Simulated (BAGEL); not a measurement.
# B2NH2F3 (SMILES NB(F)B(F)F): PBE0/6-31G(d) (density fitting with qzvpp-jkfit, spherical functions)

What is the energy change on altering one bond length of B2NH2F3 at PBE0/6-31G* (density fitting with qzvpp-jkfit, spherical functions)? 

The calculation is run with BAGEL 1.2.2.

1 further run of the same task is left out (set aside as unsound or not needed).

### 1 The system as given

B2NH2F3: 8 atoms, total charge 0, spin state singlet. As SMILES, `NB(F)B(F)F`. The coordinates come from a GFN2-xTB relaxation.

Bond lengths: N1–B2 1.386 Å, B2–F3 1.343 Å, B2–B4 1.698 Å, B4–F5 1.319 Å, B4–F6 1.329 Å, N1–H7 1.004 Å, N1–H8 1.008 Å. Angles: N1–B2–F3 115.1°, N1–B2–B4 122.2°, F3–B2–B4 122.7°, B2–B4–F5 127.2°, B2–B4–F6 121.6°, F5–B4–F6 111.2°, B2–N1–H7 123.8°, B2–N1–H8 122.5°, H7–N1–H8 113.7°.

### 2 The energy at PBE0/6-31G(d) (density fitting with qzvpp-jkfit, spherical functions)

input.json

```json
{ "bagel": [

{
  "title": "molecule",
  "basis": "6-31gs.json",
  "df_basis": "qzvpp-jkfit",
  "angstrom": "true",
  "geometry": [
    { "atom": "N", "xyz": [       0.340750,      -1.267510,       0.299020 ] },
    { "atom": "B", "xyz": [       0.545740,       0.021990,      -0.165570 ] },
    { "atom": "F", "xyz": [       1.788340,       0.278040,      -0.605690 ] },
    { "atom": "B", "xyz": [      -0.688910,       1.188210,      -0.169590 ] },
    { "atom": "F", "xyz": [      -0.660800,       2.376820,      -0.741400 ] },
    { "atom": "F", "xyz": [      -1.859070,       0.964870,       0.418990 ] },
    { "atom": "H", "xyz": [      -0.535150,      -1.598740,       0.661850 ] },
    { "atom": "H", "xyz": [       1.069100,      -1.963680,       0.302390 ] }
  ]
},

{
  "title": "ks",
  "xc_func": "pbe0"
},

{
  "title": "print",
  "file": "orbitals.molden",
  "orbitals": "true"
}

]}
```

The basis set 6-31G* is read from a file made from the Basis Set Exchange's data (not shown).

Command:

```
BAGEL_NUM_THREADS=1 BAGEL input.json > input.out
```

The log of the run:

```text
* using 1 threads per process

  ===============================================================
  ===============================================================

  *** Geometry ***

  { "atom" : "N", "xyz" : [      0.643924,     -2.395247,      0.565066 ] },
  { "atom" : "B", "xyz" : [      1.031299,      0.041555,     -0.312882 ] },
  { "atom" : "F", "xyz" : [      3.379473,      0.525419,     -1.144588 ] },
  { "atom" : "B", "xyz" : [     -1.301851,      2.245391,     -0.320479 ] },
  { "atom" : "F", "xyz" : [     -1.248731,      4.491539,     -1.401043 ] },
  { "atom" : "F", "xyz" : [     -3.513133,      1.823340,      0.791776 ] },
  { "atom" : "H", "xyz" : [     -1.011287,     -3.021181,      1.250715 ] },
  { "atom" : "H", "xyz" : [      2.020306,     -3.710817,      0.571434 ] },

  Number of auxiliary basis functions:      494

  Since a DF basis is specified, we compute 2- and 3-index integrals:
    o Being stored without compression. Storage requirement is 0.031 GB

  Number of basis functions:       88
  Number of electrons      :       46

    * METHOD: MOLECULE                             0.26

  *** Kohn-Sham DFT ***

    * Removing 15408 points whose weight is below 1.00e-10
    * Grid points: 103840

  === Nuclear Repulsion ===
   206.1247785762

       - DIIS with orbital gradients will be used.

  === KS iteration (pbe0 / 6-31gs.json) ===
      0       -368.25423721          0.12484086           0.38
      1       -242.00931085          0.25529298           0.37
      2       -289.59460329          0.17752084           0.37
      3       -363.09932878          0.13270493           0.37
      4       -374.74344498          0.13370526           0.37
      5       -402.26991985          0.06720440           0.37
      6       -400.32958071          0.08952252           0.37
      7       -404.40294133          0.03103603           0.37
      8       -404.35824850          0.03400566           0.37
      9       -404.83356741          0.01729901           0.37
     10       -404.96176280          0.00419801           0.37
     11       -404.96570319          0.00323423           0.37
     12       -404.97034433          0.00040308           0.38
     13       -404.97042120          0.00010652           0.38
     14       -404.97042645          0.00001383           0.37
     15       -404.97042656          0.00000469           0.37
     16       -404.97042657          0.00000171           0.38
     17       -404.97042658          0.00000087           0.37
     18       -404.97042658          0.00000026           0.39
     19       -404.97042658          0.00000020           0.38
     20       -404.97042658          0.00000004           0.37
     21       -404.97042658          0.00000001           0.38
    * SCF iteration converged.

    * Permanent dipole moment:
           (    0.035530,     1.088945,    -0.357227) a.u.

    * METHOD: KS                                   8.79

    * METHOD: PRINT                                0.02

  ===============================================================
```

Wall time 9.3 s (1 thread of Arm Neoverse V1, shared host); peak memory 0.44 GiB.

### 3 The distorted shape at the same level

input.json

```json
{ "bagel": [

{
  "title": "molecule",
  "basis": "6-31gs.json",
  "df_basis": "qzvpp-jkfit",
  "angstrom": true,
  "geometry": [
    { "atom": "N", "xyz": [    0.711163,   -1.617393,    0.300226 ] },
    { "atom": "B", "xyz": [    0.916153,   -0.327893,   -0.164364 ] },
    { "atom": "F", "xyz": [    2.158753,   -0.071843,   -0.604484 ] },
    { "atom": "B", "xyz": [   -0.688910,    1.188210,   -0.169590 ] },
    { "atom": "F", "xyz": [   -0.660800,    2.376820,   -0.741400 ] },
    { "atom": "F", "xyz": [   -1.859070,    0.964870,    0.418990 ] },
    { "atom": "H", "xyz": [   -0.164737,   -1.948623,    0.663056 ] },
    { "atom": "H", "xyz": [    1.439513,   -2.313563,    0.303596 ] }
  ]
},
{
  "title": "ks",
  "xc_func": "pbe0"
},
{
  "title": "print",
  "file": "orbitals.molden",
  "orbitals": true
}

]}
```

The basis set 6-31G* is read from a file made from the Basis Set Exchange's data (not shown).

Command:

```
BAGEL_NUM_THREADS=1 BAGEL input.json > input.out
```

The log of the run:

```text
* using 1 threads per process

  ===============================================================
  ===============================================================

  *** Geometry ***

  { "atom" : "N", "xyz" : [      1.343903,     -3.056430,      0.567345 ] },
  { "atom" : "B", "xyz" : [      1.731278,     -0.619628,     -0.310603 ] },
  { "atom" : "F", "xyz" : [      4.079452,     -0.135764,     -1.142309 ] },
  { "atom" : "B", "xyz" : [     -1.301851,      2.245391,     -0.320479 ] },
  { "atom" : "F", "xyz" : [     -1.248731,      4.491539,     -1.401043 ] },
  { "atom" : "F", "xyz" : [     -3.513133,      1.823340,      0.791776 ] },
  { "atom" : "H", "xyz" : [     -0.311308,     -3.682364,      1.252994 ] },
  { "atom" : "H", "xyz" : [      2.720285,     -4.372000,      0.573713 ] },

  Number of auxiliary basis functions:      494

  Since a DF basis is specified, we compute 2- and 3-index integrals:
    o Being stored without compression. Storage requirement is 0.031 GB

  Number of basis functions:       88
  Number of electrons      :       46

    * METHOD: MOLECULE                             0.27

  *** Kohn-Sham DFT ***

    * Removing 14531 points whose weight is below 1.00e-10
    * Grid points: 104717

  === Nuclear Repulsion ===
   193.3653957016

       - DIIS with orbital gradients will be used.

  === KS iteration (pbe0 / 6-31gs.json) ===
      0       -372.52876793          0.12100652           0.40
      1       -281.10598527          0.20410972           0.38
      2       -296.74976234          0.17452250           0.38
      3       -252.66063046          0.21711004           0.39
      4       -400.35962446          0.06691921           0.39
      5       -400.79152606          0.07404694           0.39
      6       -404.66287674          0.02010634           0.39
      7       -404.87002214          0.01054317           0.40
      8       -404.91180970          0.00512100           0.39
      9       -404.92393693          0.00173262           0.39
     10       -404.92532984          0.00042767           0.39
     11       -404.92539077          0.00025595           0.39
     12       -404.92542038          0.00003884           0.39
     13       -404.92542105          0.00000958           0.39
     14       -404.92542109          0.00000367           0.38
     15       -404.92542109          0.00000094           0.37
     16       -404.92542109          0.00000048           0.37
     17       -404.92542109          0.00000011           0.39
     18       -404.92542109          0.00000003           0.38
     19       -404.92542109          0.00000001           0.38
    * SCF iteration converged.

    * Permanent dipole moment:
           (   -0.023933,     1.124088,    -0.349153) a.u.

    * METHOD: KS                                   8.33

    * METHOD: PRINT                                0.02

  ===============================================================
```

Run time: 9 s. Hardware: 1 thread of Arm Neoverse V1, shared host; peak memory 0.44 GiB.

### 4 Results

At PBE0/6-31G* (density fitting with qzvpp-jkfit, spherical functions):

| quantity | value |
| --- | --- |
| first shape: total energy | -404.97043 Eh |
| first shape: dipole moment | 2.91 D |
| first shape: HOMO energy | -8.49 eV |
| first shape: LUMO energy | -0.90 eV |
| first shape: HOMO–LUMO gap | 7.60 eV |
| distorted shape: total energy | -404.92542 Eh |
| distorted shape: dipole moment | 2.99 D |
| distorted shape: HOMO energy | -7.88 eV |
| distorted shape: LUMO energy | -0.25 eV |
| distorted shape: HOMO–LUMO gap | 7.63 eV |
| energy change with the B2–B4 bond stretched from 1.698 to 2.208 Å | 1.225 eV |

With the B2–B4 bond stretched from 1.698 to 2.208 Å the energy rises by 1.22 eV (118 kJ/mol). The first shape isn't relaxed at this level, so the change isn't measured from a minimum.
